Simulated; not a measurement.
**Zn3Cu4Au13: random occupations of a lattice**

This session takes Zn3Cu4Au13 and sets out to place the elements on a lattice in several ways and compare the relaxed cells.

All numbers below are computed with an electronic-structure code (DFT PBEsol, scalar-relativistic, plane waves, PAW).

### Step 1. The starting structure

The cell holds 20 atoms (Au13Cu4Zn3): a = 6.974 Å, b = 6.974 Å, c = 6.974 Å, α = 80.92°, β = 80.92°, γ = 80.92°.

The sites of an ideal bcc lattice, at a guessed lattice constant, take 13 Au, 4 Cu, 3 Zn (sublattices apart by semicolons), with a shake of 0.02 Å. Warren-Cowley parameters of the first shell (negative: unlike neighbours preferred): Au-Cu -0.01, Au-Zn +0.04, Cu-Zn -0.04. In a cell this small the draw can fall short of the order aimed at.

The coordinates stand in the first input below.

### Step 2. Relaxing on a coarse mesh

A cheap relaxation: coarse mesh, no symmetry, loose thresholds.

Input file input.yaml:

```yaml
crystal:
  lattice:
    - [-4.79960934, 4.79960934, -1.59986978]
    - [-4.79960934, -1.59986978, 4.79960934]
    - [1.59986978, 4.79960934, 4.79960934]
  atoms:
    - { symbol: Cu, position: [0.503149857, 0.5023078858, 0.9981196955] }
    - { symbol: Cu, position: [0.5977603141, 0.1012227516, 0.0992383396] }
    - { symbol: Cu, position: [0.1006415359, 0.5976166399, 0.0965826311] }
    - { symbol: Cu, position: [0.7033510077, 0.2008230489, 0.69538376] }
    - { symbol: Zn, position: [0.2016809296, 0.2014846201, 0.1979025371] }
    - { symbol: Zn, position: [0.7971280162, 0.3005159634, 0.3027709401] }
    - { symbol: Zn, position: [0.3013476518, 0.8014034781, 0.3048974336] }
    - { symbol: Au, position: [0.0015930212, 0.0002972307, 0.9979108356] }
    - { symbol: Au, position: [0.703572524, 0.7001258141, 0.2018667444] }
    - { symbol: Au, position: [0.4037756255, 0.4004643558, 0.3974522046] }
    - { symbol: Au, position: [0.4962730996, 3.89585e-05, 0.4966809549] }
    - { symbol: Au, position: [0.0006072426, 0.4956367586, 0.502129538] }
    - { symbol: Au, position: [0.1030241789, 0.1016446066, 0.6014572787] }
    - { symbol: Au, position: [0.9040103879, 0.8971405562, 0.4035618884] }
    - { symbol: Au, position: [0.5953702857, 0.60222942, 0.6046438924] }
    - { symbol: Au, position: [0.2009815598, 0.7051567687, 0.6975370135] }
    - { symbol: Au, position: [0.3007746476, 0.2985066536, 0.7978568839] }
    - { symbol: Au, position: [0.8011083888, 0.7960444274, 0.799179714] }
    - { symbol: Au, position: [0.8963776388, 0.3998016051, 0.8971617642] }
    - { symbol: Au, position: [0.3985251071, 0.9047436138, 0.8989999308] }
  symmetry: { detect: false }
basis:
  ecutwfc: 420
kpoints:
  mp_grid: { grid: [2, 2, 2], shift: [0.5, 0.5, 0.5] }
hamiltonian:
  xc: pbesol
scf:
  occupations: { method: gaussian, width: 0.1 }
  lower_state_search: "off"
output:
  forces: true
  stress: true
  eigenvalues: true
relax:
  adjacent_minimum: "off"
  f_tol: 0.04
  max_steps: 50
  cell: { stress_tol: 0.3 }
```

On the command line:

```sh
$ dft run input.yaml --threads 4 --pin off --max-ram 9216MiB --backend cpu --events-out ev --progress --plain --runs-dir out
```

Standard output (excerpt; [...] marks lines left out):

```text
Warning: RAYON_NUM_THREADS=4 ignored (pool sized by the plan → 4); use --threads N
[...]
Pseudopotentials: kind: paw
Pseudopotential: Cu, paw, valence charge 19, recommended cutoff 420 eV (normal), Cu.paw
Pseudopotential: Zn, paw, valence charge 12, recommended cutoff 420 eV (normal), Zn.paw
Pseudopotential: Au, paw, valence charge 19, recommended cutoff 420 eV (normal), Au.paw
Functional definition: PBEsol
[...]
Crystal: 20 atoms, lattice volume = 327.600 Å³
Basis set: ecut = 420 eV, 6399 PW (Γ), exchange–correlation on 96×96×96 points (8 copies of the dense FFT grid, shifted against one another)
Bands: 216, of which v1, the nominal top of the filled ones, is band 180 counted from 1 (179 counted from 0)
[...]
SCF converged after 7 iterations
Free energy (F): -205291.575536 eV
[...]
E sigma→0 (E₀):  -205291.561130 eV
Entropy (-TS):   -0.028812 eV (-1.441 meV/atom)
Fermi energy:    18.804541 eV
[...]
--- Forces (eV/Å), atoms counted from 1 ---
  atom   1  Cu     0.00535665    -0.00762967    -0.01324775
  atom   2  Cu    -0.00410084    -0.00025788     0.00230600
  atom   3  Cu     0.00000289     0.00231943     0.00663822
  atom   4  Cu    -0.00171618    -0.00124885     0.00226660
  atom   5  Zn     0.01092911    -0.00376549     0.00978243
  atom   6  Zn     0.00524335     0.00335205     0.00631239
  atom   7  Zn     0.00519661     0.00335865     0.00531953
  atom   8  Au    -0.00020158     0.01039271    -0.00046952
[...]
```

(Continued in part 2 of 4.)

Wall-clock times with 20 atoms in the input: PBEsol single point, 1.7 min; PBEsol cell relaxation (2 runs), 1.9 to 2.1 min each. They ran on 4 threads of Intel Xeon 6975P-C (Granite Rapids). This isn't a like-for-like benchmark. The hosts were shared with other jobs. The program was a development build.
